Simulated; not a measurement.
# HoTlSe2: what a guessed cell relaxes into, part 2 of 4

Aim: relax a trial structure of HoTlSe2 and see where it ends.

DFT PBE, scalar-relativistic, plane waves, PAW; 4f electrons in the core of a trivalent norm-conserving potential.

## (3) A loose first relaxation

input.yaml

```yaml
crystal:
  lattice:
    - [4.51723511, 0.0, 0.0]
    - [0.0, 4.51723511, 0.0]
    - [0.0, 0.0, 6.39276329]
  atoms:
    - { symbol: Ho, position: [0.0, 0.0, 0.0] }
    - { symbol: Tl, position: [0.5, 0.5, 0.5] }
    - { symbol: Se, position: [0.5, 0.5, 0.81357244] }
    - { symbol: Se, position: [0.5, 0.5, 0.18642756] }
basis:
  ecutwfc: 690
kpoints:
  mp_grid: { grid: [4, 4, 4] }
hamiltonian:
  xc: pbe
  pseudopotentials:
    kind: paw
    paw: { Ho: "pseudopotentials/pbe/nc/lanthanide_3plus/Ho.nc.paw" }
scf:
  occupations: { method: gaussian, width: 0.1 }
  lower_state_search: "off"
output:
  forces: true
  stress: true
  eigenvalues: true
relax:
  adjacent_minimum: "off"
  f_tol: 0.04
  max_steps: 70
  cell: { stress_tol: 0.4 }
```

The run is started by

```sh
$ dft run input.yaml --threads 1 --pin off --max-ram 2560MiB --backend cpu --events-out ev --progress --plain --runs-dir out
```

The log of the run:

```text
Warning: RAYON_NUM_THREADS=1 ignored (pool sized by the plan → 1); use --threads N
Ho: read from a norm-conserving record beside PAW files; such a site has no one-centre terms, and under a hybrid no exact exchange with its core (scaled_semilocal), whatever hamiltonian.pseudopotentials.frozen_core_exchange says
Engine: dft, aarch64-unknown-linux-gnu
Pseudopotentials: kind: paw
Pseudopotential: Ho, nc, valence charge 11, recommended cutoff 680.284656 eV (normal), <dir>
Pseudopotential: Tl, paw, valence charge 13, recommended cutoff 420 eV (normal), Tl.paw
Pseudopotential: Se, paw, valence charge 16, recommended cutoff 420 eV (normal), Se.paw
Functional definition: PBE
  parameter kappa = 0.804
  parameter beta = 0.06672455060314922
  exchange = pbe_x(kappa = kappa, mu = beta*pi^2/3)
  correlation = pbe_c(beta = beta)
Crystal: 4 atoms, lattice volume = 130.447 Å³
Basis set: ecut = 690 eV, 5431 PW (Γ), exchange–correlation on 80×80×120 points (8 copies of the dense FFT grid, shifted against one another)
Bands: 34, of which v1, the nominal top of the filled ones, is band 28 counted from 1 (27 counted from 0)
Symmetry: 16 space group operations
Space group: P4/mmm (ITA 123), of the structure as read, at distance tolerance 5.1e-5 Å
k-points: 18 of 64
Non-local potential: Ho, projectors of the file, l = 0: 2, l = 1: 2, l = 2: 2, l = 3: 1
Non-local potential: Tl, projectors of the file, l = 0: 2, l = 1: 2, l = 2: 2, l = 3: 1
Non-local potential: Se, projectors of the file, l = 0: 2, l = 1: 2, l = 2: 3, l = 3: 1
PAW form: soft (Blöchl's): semilocal exchange-correlation on the pseudo side does not see the compensation charge
PAW one-centre angular grid: Tl, 590 points (default); XC on 64 Gauss nodes
PAW one-centre angular grid: Se, 590 points (default); XC on 64 Gauss nodes
Initial density: superposition of atomic densities (chi_scale 0.1, normalization cell, long waves kept (reshape's long-wave potential 0.02 eV rms))
Initial wavefunctions: pseudopotential atomic-orbital guess
Functional: x = pbe(κ = 0.804, μ = 0.2195149727645171), c = pbe(β = 0.06672455060314922)
SCF iter   1: F=—  HF=-23577.608019 eV  |F-HF|=—  |Δ(HF+E_count)|=         —  Δρ=3.96e-2  dr2=4.22e0  ethr=3.10e-3  ⟨swp⟩=6.7  Hψ=2609  notcnv=0
preconditioner: auto → LDOS  [insulator: Δε(μ)=0.134 eV  Ē_g=9.581 eV  σ=0.100 eV  W_gap=0.62  n_scr=28 (ndim 8)  ℏωp=16.6 eV  f_vac=0.072  D(μ)=2.50/eV (n_scr^D=14)  ε∞_Penn≈4.0  β→1.0]
SCF iter   2: F=—  HF=-23576.507926 eV  |F-HF|=—  |Δ(HF+E_count)|=    1.10e0  Δρ=1.64e-2  dr2=4.17e-1  ethr=3.10e-3  ⟨swp⟩=4.1  Hψ=1524  notcnv=0  defer=12
SCF iter   3: F=—  HF=-23576.592679 eV  |F-HF|=—  |Δ(HF+E_count)|=   8.48e-2  Δρ=6.15e-3  dr2=1.99e-1  ethr=7.45e-4  ⟨swp⟩=3.7  Hψ=1494  notcnv=0  defer=14
SCF iter   4: F=—  HF=-23576.548706 eV  |F-HF|=—  |Δ(HF+E_count)|=   4.40e-2  Δρ=2.16e-3  dr2=4.04e-3  ethr=3.55e-4  ⟨swp⟩=2.6  Hψ=966  notcnv=0  defer=15
SCF iter   5: F=—  HF=-23576.551113 eV  |F-HF|=—  |Δ(HF+E_count)|=   2.41e-3  Δρ=7.55e-4  dr2=7.85e-4  ethr=7.21e-6  ⟨swp⟩=3.1  Hψ=1268  notcnv=0  defer=15
SCF iter   6: F=—  HF=-23576.551140 eV  |F-HF|=—  |Δ(HF+E_count)|=   2.72e-5  Δρ=1.98e-4  dr2=3.23e-5  ethr=1.40e-6  ⟨swp⟩=2.0  Hψ=1085  notcnv=0  defer=15
SCF iter   7: F=—  HF=-23576.551132 eV  |F-HF|=—  |Δ(HF+E_count)|=   8.21e-6  Δρ=4.70e-5  dr2=2.83e-6  ethr=5.77e-8  ⟨swp⟩=2.3  Hψ=1113  notcnv=0  defer=15
SCF iter   8: F=—  HF=-23576.551135 eV  |F-HF|=—  |Δ(HF+E_count)|=   2.59e-6  Δρ=1.11e-5  dr2=1.89e-7  ethr=5.05e-9  ⟨swp⟩=2.0  Hψ=1099  notcnv=0  defer=15
SCF iter   9: F=-23576.551135 eV  HF=-23576.551135 eV  |F-HF|=7.71e-9  |Δ(HF+E_count)|=   6.28e-8  Δρ=3.39e-6  dr2=1.55e-8  ethr=1.79e-10  ⟨swp⟩=11.6  Hψ=3233  notcnv=0
SCF 1 converged in 9 iterations: F = -23576.551135 eV  dr2 = 1.55e-8
relax step   1: F+E_penalty+E_count = -23576.55113476 eV  Δ(F+E_penalty+E_count) = +0.000e0 eV  max|allowed force component| = 1.146e1 eV/Å  Δτ_max = 0.0000 Å  P = +27.150 GPa  Ω = 130.447 Å³  (9 SCF iters, dr2 threshold 1.00e-7 eV, accepted)
Crystal: 4 atoms, lattice volume = 135.572 Å³
Basis set: ecut = 690 eV, 5577 PW (Γ), exchange–correlation on 80×80×120 points (8 copies of the dense FFT grid, shifted against one another)
Initial density: handed on by an earlier stage of this run
Initial wavefunctions: those handed on with the density
iter 1 solved again at ethr=7.33e-4 eV; its pass at ethr=3.10e-3 eV (dr2=4.10e-1 eV) is discarded
SCF iter   1: F=—  HF=-23580.715098 eV  |F-HF|=—  |Δ(HF+E_count)|=         —  Δρ=1.17e-2  dr2=4.12e-1  ethr=7.33e-4  ⟨swp⟩=1.1  Hψ=3303  notcnv=0
preconditioner: auto → LDOS  [insulator: Δε(μ)=0.146 eV  Ē_g=10.487 eV  σ=0.100 eV  W_gap=0.57  n_scr=36 (ndim 8)  ℏωp=16.9 eV  f_vac=0.081  D(μ)=1.13/eV (n_scr^D=2)  ε∞_Penn≈3.6  β→1.0]
SCF iter   2: F=—  HF=-23580.684028 eV  |F-HF|=—  |Δ(HF+E_count)|=   3.11e-2  Δρ=7.78e-3  dr2=1.72e-1  ethr=7.33e-4  ⟨swp⟩=3.2  Hψ=1303  notcnv=0
SCF iter   3: F=—  HF=-23580.637999 eV  |F-HF|=—  |Δ(HF+E_count)|=   4.60e-2  Δρ=8.34e-4  dr2=8.11e-4  ethr=3.06e-4  ⟨swp⟩=2.8  Hψ=1293  notcnv=0  defer=12
SCF iter   4: F=—  HF=-23580.638026 eV  |F-HF|=—  |Δ(HF+E_count)|=   2.76e-5  Δρ=3.08e-4  dr2=8.45e-5  ethr=1.45e-6  ⟨swp⟩=3.0  Hψ=1166  notcnv=0  defer=12
SCF iter   5: F=—  HF=-23580.638020 eV  |F-HF|=—  |Δ(HF+E_count)|=   6.03e-6  Δρ=8.99e-5  dr2=1.17e-5  ethr=1.51e-7  ⟨swp⟩=2.0  Hψ=844  notcnv=0  defer=12
SCF iter   6: F=—  HF=-23580.638023 eV  |F-HF|=—  |Δ(HF+E_count)|=   2.61e-6  Δρ=2.54e-5  dr2=7.55e-7  ethr=2.09e-8  ⟨swp⟩=2.0  Hψ=872  notcnv=0  defer=12
SCF iter   7: F=-23580.638023 eV  HF=-23580.638023 eV  |F-HF|=1.18e-8  |Δ(HF+E_count)|=   7.69e-8  Δρ=8.28e-6  dr2=9.54e-8  ethr=7.14e-10  ⟨swp⟩=9.6  Hψ=3008  notcnv=0
SCF 2 converged in 7 iterations: F = -23580.638023 eV  dr2 = 9.54e-8
relax step   2: F+E_penalty+E_count = -23580.63802291 eV  Δ(F+E_penalty+E_count) = -4.087e0 eV  max|allowed force component| = 1.714e-1 eV/Å  Δτ_max = 0.1173 Å  P = +11.571 GPa  Ω = 135.572 Å³  energy of the carried Pulay correction = -1.049e-4 eV  (7 SCF iters, dr2 threshold 4.00e-7 eV, accepted)
Crystal: 4 atoms, lattice volume = 137.730 Å³
Basis set: ecut = 690 eV, 5675 PW (Γ), exchange–correlation on 80×80×120 points (8 copies of the dense FFT grid, shifted against one another)
iter 1 solved again at ethr=1.71e-4 eV; its pass at ethr=3.10e-3 eV (dr2=9.59e-2 eV) is discarded
SCF iter   1: F=—  HF=-23582.533286 eV  |F-HF|=—  |Δ(HF+E_count)|=         —  Δρ=5.43e-3  dr2=9.67e-2  ethr=1.71e-4  ⟨swp⟩=2.0  Hψ=3336  notcnv=0
preconditioner: auto → LDOS  [metal: Δε(μ)=0.127 eV  Ē_g=10.194 eV  σ=0.100 eV  W_gap=0.50  n_scr=36 (ndim 8)  ℏωp=16.7 eV  f_vac=0.068  D(μ)=2.76/eV (n_scr^D=16)  β→1.0]
SCF iter   2: F=—  HF=-23582.498777 eV  |F-HF|=—  |Δ(HF+E_count)|=   3.45e-2  Δρ=3.53e-3  dr2=1.98e-2  ethr=1.71e-4  ⟨swp⟩=2.3  Hψ=972  notcnv=0
SCF iter   3: F=—  HF=-23582.509875 eV  |F-HF|=—  |Δ(HF+E_count)|=   1.11e-2  Δρ=1.22e-3  dr2=3.89e-3  ethr=3.53e-5  ⟨swp⟩=2.0  Hψ=1000  notcnv=0  defer=1
SCF iter   4: F=—  HF=-23582.509813 eV  |F-HF|=—  |Δ(HF+E_count)|=   6.17e-5  Δρ=4.09e-4  dr2=3.53e-4  ethr=6.94e-6  ⟨swp⟩=2.1  Hψ=929  notcnv=0  defer=1
SCF iter   5: F=—  HF=-23582.509734 eV  |F-HF|=—  |Δ(HF+E_count)|=   7.91e-5  Δρ=1.41e-4  dr2=4.61e-5  ethr=6.30e-7  ⟨swp⟩=2.0  Hψ=1100  notcnv=0  defer=1
SCF iter   6: F=—  HF=-23582.509746 eV  |F-HF|=—  |Δ(HF+E_count)|=   1.17e-5  Δρ=5.99e-5  dr2=3.89e-6  ethr=8.24e-8  ⟨swp⟩=2.1  Hψ=992  notcnv=0  defer=1
SCF iter   7: F=—  HF=-23582.509751 eV  |F-HF|=—  |Δ(HF+E_count)|=   4.55e-6  Δρ=2.42e-5  dr2=8.04e-7  ethr=6.94e-9  ⟨swp⟩=2.0  Hψ=905  notcnv=0  defer=1
SCF iter   8: F=-23582.509751 eV  HF=-23582.509751 eV  |F-HF|=1.09e-8  |Δ(HF+E_count)|=   6.84e-7  Δρ=4.98e-6  dr2=4.67e-8  ethr=7.14e-10  ⟨swp⟩=7.4  Hψ=2973  notcnv=0
the search or the solves at the SCF's close seem to have found levels that the self-consistency loop had missed (the run counts 1). By its estimate they hold under 1e-12 electrons; where the run keeps them, the occupations were computed again with them
SCF 3 converged in 8 iterations: F = -23582.509751 eV  dr2 = 4.67e-8
relax step   3: F+E_penalty+E_count = -23582.50975120 eV  Δ(F+E_penalty+E_count) = -1.872e0 eV  max|allowed force component| = 2.015e0 eV/Å  Δτ_max = 0.0327 Å  P = +6.753 GPa  Ω = 137.730 Å³  energy of the carried Pulay correction = -1.478e-4 eV  (8 SCF iters, dr2 threshold 4.00e-7 eV, accepted)
[... from here on, the SCF cycles and remarks between the steps are left out ...]
relax step   4: F+E_penalty+E_count = -23584.17126850 eV  Δ(F+E_penalty+E_count) = -1.662e0 eV  max|allowed force component| = 1.150e0 eV/Å  Δτ_max = 0.0177 Å  P = +2.347 GPa  Ω = 136.719 Å³  energy of the carried Pulay correction = -1.278e-4 eV  (7 SCF iters, dr2 threshold 4.00e-7 eV, accepted)
relax step   5: F+E_penalty+E_count = -23585.63551601 eV  Δ(F+E_penalty+E_count) = -1.464e0 eV  max|allowed force component| = 2.756e-1 eV/Å  Δτ_max = 0.0252 Å  P = -0.150 GPa  Ω = 128.649 Å³  energy of the carried Pulay correction = +3.777e-5 eV  (8 SCF iters, dr2 threshold 4.00e-7 eV, accepted)
relax step   6: F+E_penalty+E_count = -23586.57863947 eV  Δ(F+E_penalty+E_count) = -9.431e-1 eV  max|allowed force component| = 4.037e-1 eV/Å  Δτ_max = 0.0139 Å  P = +1.233 GPa  Ω = 118.734 Å³  energy of the carried Pulay correction = +2.558e-4 eV  (8 SCF iters, dr2 threshold 4.00e-7 eV, accepted)
relax step   7: F+E_penalty+E_count = -23587.27371865 eV  Δ(F+E_penalty+E_count) = -6.951e-1 eV  max|allowed force component| = 6.298e-1 eV/Å  Δτ_max = 0.0023 Å  P = +3.678 GPa  Ω = 112.453 Å³  energy of the carried Pulay correction = +4.032e-4 eV  (7 SCF iters, dr2 threshold 4.00e-7 eV, accepted)
relax step   8: F+E_penalty+E_count = -23587.56952910 eV  Δ(F+E_penalty+E_count) = -2.958e-1 eV  max|allowed force component| = 2.320e-1 eV/Å  Δτ_max = 0.0126 Å  P = +2.986 GPa  Ω = 111.798 Å³  energy of the carried Pulay correction = +4.191e-4 eV  (6 SCF iters, dr2 threshold 4.00e-7 eV, accepted)
relax step   9: F+E_penalty+E_count = -23587.66024300 eV  Δ(F+E_penalty+E_count) = -9.071e-2 eV  max|allowed force component| = 6.039e-2 eV/Å  Δτ_max = 0.0065 Å  P = +1.094 GPa  Ω = 115.430 Å³  energy of the carried Pulay correction = +3.324e-4 eV  (8 SCF iters, dr2 threshold 4.00e-7 eV, accepted)
relax step  10: F+E_penalty+E_count = -23587.67932509 eV  Δ(F+E_penalty+E_count) = -1.908e-2 eV  max|allowed force component| = 1.197e-1 eV/Å  Δτ_max = 0.0222 Å  P = +0.029 GPa  Ω = 118.863 Å³  energy of the carried Pulay correction = +2.529e-4 eV  (7 SCF iters, dr2 threshold 4.00e-7 eV, accepted)
relax step  11: F+E_penalty+E_count = -23587.68112675 eV  Δ(F+E_penalty+E_count) = -1.802e-3 eV  max|allowed force component| = 1.483e-4 eV/Å  Δτ_max = 0.0096 Å  P = -0.018 GPa  Ω = 118.601 Å³  energy of the carried Pulay correction = +2.589e-4 eV  (6 SCF iters, dr2 threshold 4.00e-7 eV, accepted)
relax step  12: F+E_penalty+E_count = -23587.76869858 eV  Δ(F+E_penalty+E_count) = -8.757e-2 eV  max|allowed force component| = 1.557e-3 eV/Å  Δτ_max = 0.0000 Å  P = +0.514 GPa  Ω = 118.601 Å³  stress off target by 1.49e0 GPa  SCF on the basis re-selected at this cell (its energy is not comparable with the rows above)  (6 SCF iters)
relax step  13: F+E_penalty+E_count = -23587.78042375 eV  Δ(F+E_penalty+E_count) = -1.173e-2 eV  max|allowed force component| = 4.464e-2 eV/Å  Δτ_max = 0.0074 Å  P = -0.040 GPa  Ω = 120.494 Å³  energy of the carried Pulay correction = -3.023e-5 eV  (6 SCF iters, dr2 threshold 4.00e-7 eV, accepted)
relax step  14: F+E_penalty+E_count = -23587.78594162 eV  Δ(F+E_penalty+E_count) = -5.518e-3 eV  max|allowed force component| = 5.495e-2 eV/Å  Δτ_max = 0.0017 Å  P = -0.068 GPa  Ω = 120.633 Å³  energy of the carried Pulay correction = -3.099e-5 eV  (5 SCF iters, dr2 threshold 4.00e-7 eV, accepted)
relax step  15: F+E_penalty+E_count = -23587.79569402 eV  Δ(F+E_penalty+E_count) = -9.752e-3 eV  max|allowed force component| = 7.826e-2 eV/Å  Δτ_max = 0.0023 Å  P = -0.042 GPa  Ω = 120.724 Å³  energy of the carried Pulay correction = -3.065e-5 eV  (6 SCF iters, dr2 threshold 4.00e-7 eV, accepted)
relax step  16: F+E_penalty+E_count = -23587.80316946 eV  Δ(F+E_penalty+E_count) = -7.475e-3 eV  max|allowed force component| = 3.933e-2 eV/Å  Δτ_max = 0.0033 Å  P = +0.093 GPa  Ω = 120.925 Å³  energy of the carried Pulay correction = -3.159e-5 eV  (7 SCF iters, dr2 threshold 4.00e-7 eV, accepted)
Basis set: ecut = 690 eV, 5009 PW (Γ), exchange–correlation on 64×64×162 points (8 copies of the dense FFT grid, shifted against one another)
iter 1 solved again at ethr=2.31e-8 eV; its pass at ethr=3.10e-3 eV (dr2=1.29e-5 eV) is discarded
SCF iter   1: F=—  HF=-23587.803124 eV  |F-HF|=—  |Δ(HF+E_count)|=         —  Δρ=6.83e-5  dr2=2.28e-7  ethr=2.31e-8  ⟨swp⟩=4.3  Hψ=4415  notcnv=0
preconditioner: auto → LDOS  [metal: Δε(μ)=0.036 eV  Ē_g=10.243 eV  σ=0.100 eV  W_gap=0.20  n_scr=26 (ndim 8)  ℏωp=17.9 eV  f_vac=0.096  D(μ)=4.43/eV (n_scr^D=38)  β→1.0]
SCF iter   2: F=—  HF=-23587.803382 eV  |F-HF|=—  |Δ(HF+E_count)|=   2.58e-4  Δρ=3.57e-6  dr2=1.92e-8  ethr=4.06e-10  ⟨swp⟩=2.2  Hψ=1124  notcnv=0
SCF iter   3: F=—  HF=-23587.803382 eV  |F-HF|=—  |Δ(HF+E_count)|=   3.17e-8  Δρ=1.79e-6  dr2=8.79e-9  ethr=4.57e-12  ⟨swp⟩=8.3  Hψ=3058  notcnv=0
SCF iter   4: F=-23587.803382 eV  HF=-23587.803382 eV  |F-HF|=1.32e-9  |Δ(HF+E_count)|=   7.04e-9  Δρ=1.07e-6  dr2=2.28e-9  ethr=4.57e-12  ⟨swp⟩=3.7  Hψ=2367  notcnv=0
SCF 17 converged in 4 iterations: F = -23587.803382 eV  dr2 = 2.28e-9
relax step  17: F+E_penalty+E_count = -23587.80338159 eV  Δ(F+E_penalty+E_count) = -2.121e-4 eV  max|allowed force component| = 3.939e-2 eV/Å  Δτ_max = 0.0000 Å  P = +0.097 GPa  Ω = 120.925 Å³  stress off target by 1.18e-1 GPa  SCF on the basis re-selected at this cell (its energy is not comparable with the rows above)  (4 SCF iters)
basis re-selected at this cell: Δ(F+E_penalty+E_count) = -2.121e-4 eV, ΔP = +0.004 GPa vs the last step (what re-selecting the basis moved, of the pressure what is left beyond the Pulay correction that the steps carried, after the strain that the cell walked since its last selection, with what the two solves' SCF thresholds leave and, on support functions, any second-order correction that the steps lacked; it is no measure of the basis error at this ecutwfc). The dense FFT grid was sized anew with the basis: this SCF ran on 32×32×81 points, the steps before it on 32×32×80, so part of this shift can come from that change (see relax.cell in the input reference). This SCF's stress stands 1.18e-1 GPa from its target on what of the cell is left free (relax.cell.stress_tol is 4.00e-1 GPa) and its largest allowed force component is 3.94e-2 eV/Å (relax.f_tol is 4.00e-2 eV/Å): within both
SCF converged after 4 iterations
Free energy (F): -23587.803382 eV
Harris-Foulkes:  -23587.803382 eV  (|F-HF|=1.32e-9)
Internal energy: -23587.781231 eV  (E = F + TS)
E sigma→0 (E₀):  -23587.792306 eV
Entropy (-TS):   -0.022150 eV (-5.538 meV/atom)
Fermi energy:    7.702693 eV
--- Per-component energies (eV) ---
  E_band       = -945.873210
  E_kinetic    = 865.763615
  E_local      = -7783.390287  (includes V_loc(G=0)·N_el)
  E_nonlocal   = -860.170382
  E_hartree    = 3604.484813
  E_xc         = -741.857979
  E_vxc        = -543.670363  (∫ρ·V_xc dr)
  E_paw        = -13985.884367  (= ΣΔE_a)
  E_vpaw       = 166.625154  (= ΣTr[D̂ρ^β])
  E_aug_tail   = -0.000118  (compensation charges beyond the density's cutoff)
  E_ewald      = -4686.726526
  E_smearing   = -0.022150  (= −TS)
  E_closure    = 0.000000  (closes the sum)
  Σ components = -23587.803382   (vs F -23587.803382, Δ=0.00e0)
--- Forces (eV/Å), atoms counted from 1 ---
  atom   1  Ho     0.00000000    -0.00000000     0.00000000
  atom   2  Tl     0.00000000     0.00000000     0.00000000
  atom   3  Se     0.00000000     0.00000000    -0.03938702
  atom   4  Se     0.00000000     0.00000000     0.03938702
  max |Σ_I F_I| component: 6.94e-18 eV/Å
--- Stress (GPa, compression-positive) ---
        0.086784       0.000000       0.000000
        0.000000       0.086784       0.000000
        0.000000       0.000000       0.118265
  P = ⅓ Tr σ = 0.0973 GPa (0.973 kbar)
--- Band table (eV; the first three rows and the last of 18) ---
  k-point 0: bands = ["-41.3922", "-39.2059", "-39.2018", "-39.1964", "-39.1964", "-39.1952", "-39.1952", "-39.1699", "-39.1698", "-39.1672", "-39.1671", "-16.2752", "-16.0599", "-16.0599", "-5.5353", "-4.4201", "-3.7526", "-3.5032", "-3.3477", "-3.3324", "-3.3324", "0.6051", "4.0094", "5.8470", "6.8145", "6.8145", "7.1400", "7.1400", "7.6883", "10.3693", "11.4597", "12.0882", "12.5035", "13.6184"]
  k-point 1: bands = ["-41.3922", "-39.2059", "-39.2018", "-39.1964", "-39.1964", "-39.1952", "-39.1952", "-39.1699", "-39.1698", "-39.1672", "-39.1671", "-16.2752", "-16.0599", "-16.0599", "-5.5180", "-4.4721", "-3.7526", "-3.4717", "-3.3477", "-3.3324", "-3.3324", "0.7205", "3.4679", "6.6663", "6.8064", "6.8064", "7.1499", "7.1499", "7.6883", "10.2251", "10.5707", "12.0882", "13.0381", "13.4288"]
  k-point 2: bands = ["-41.3922", "-39.2059", "-39.2018", "-39.1964", "-39.1964", "-39.1952", "-39.1952", "-39.1699", "-39.1698", "-39.1672", "-39.1671", "-16.2752", "-16.0599", "-16.0599", "-5.4997", "-4.5224", "-3.7526", "-3.4429", "-3.3477", "-3.3324", "-3.3324", "0.8585", "3.0536", "6.7988", "6.7988", "7.1593", "7.1593", "7.6205", "7.6883", "9.3186", "10.4292", "12.0882", "13.3225", "13.3225"]
  k-point 17: bands = ["-41.3656", "-39.2052", "-39.2011", "-39.1967", "-39.1967", "-39.1955", "-39.1955", "-39.1705", "-39.1699", "-39.1651", "-39.1650", "-16.3290", "-16.3290", "-16.1788", "-4.5023", "-3.8068", "-3.6153", "-3.4501", "-3.4501", "-3.2161", "-3.0621", "3.9909", "4.0525", "4.0525", "4.2110", "4.6163", "4.6163", "8.6802", "8.6802", "8.6932", "9.6531", "12.1140", "12.1865", "13.3149"]
--- Relaxed structure (15 steps of the walk, 15 accepted, 2 SCFs on fresh bases) ---
  F+E_penalty+E_count = -23587.80338159 eV   max|allowed force component| = 3.939e-2 eV/Å   (the final SCF, on the basis selected at the relaxed cell)
  cell:  # Å, volume = 120.9252 Å³
    - [3.582612197214211, 4.331415953942996e-33, 0.0]
    - [6.389910664727785e-33, 3.582612197214211, 0.0]
    - [0.0, 0.0, 9.421440153001628]
  atoms:
    - { symbol: Ho, position: [4.7393090670713024e-34, -7.301893897675251e-36, -5.257549172769485e-19] }
    - { symbol: Tl, position: [0.5, 0.5, 0.5] }
    - { symbol: Se, position: [0.5, 0.5, 0.8343155098486751] }
    - { symbol: Se, position: [0.5, 0.5, 0.16568449015132453] }
```

Wall time 2.8 min (1 thread of Arm Neoverse V1, shared host); peak memory 0.51 GiB.

Step by step:

```
step  energy from step 1 (eV/cell)  largest force component (eV/Å)  pressure (GPa)  volume (Å³)
   1                        0.0000                         11.4575           27.15       130.45
   2                       -4.0869                          0.1714           11.57       135.57
   3                       -5.9586                          2.0151            6.75       137.73
   4                       -7.6201                          1.1501            2.35       136.72
   5                       -9.0844                          0.2756           -0.15       128.65
   6                      -10.0275                          0.4037            1.23       118.73
   7                      -10.7226                          0.6298            3.68       112.45
   8                      -11.0184                          0.2320            2.99       111.80
   9                      -11.1091                          0.0604            1.09       115.43
  10                      -11.1282                          0.1197            0.03       118.86
  11                      -11.1300                          0.0001           -0.02       118.60
  12                      -11.2176                          0.0016            0.51       118.60
  13                      -11.2293                          0.0446           -0.04       120.49
  14                      -11.2348                          0.0549           -0.07       120.63
  15                      -11.2446                          0.0783           -0.04       120.72
  16                      -11.2520                          0.0393            0.09       120.93
  17                      -11.2522                          0.0394            0.10       120.93
```

Step 1 is the start. Steps 12, 17 each repeat the geometry before them on a plane-wave basis chosen anew, so the energy can jump there without any move.

|  | before | after | change |
| --- | --- | --- | --- |
| a (Å) | 4.517 | 3.583 | -20.7 % |
| b (Å) | 4.517 | 3.583 | -20.7 % |
| c (Å) | 6.393 | 9.421 | +47.4 % |
| volume (Å³/atom) | 32.61 | 30.23 | -7.3 % |
| shortest distance (Å) | 2.005 | 2.976 | +48.4 % |
| space group (0.01 Å) | P4/mmm | P4/mmm | same |

The run keeps the 16 symmetry operations of the start, so it could not have lowered the symmetry.

(Part 2 of 4 ends here.)
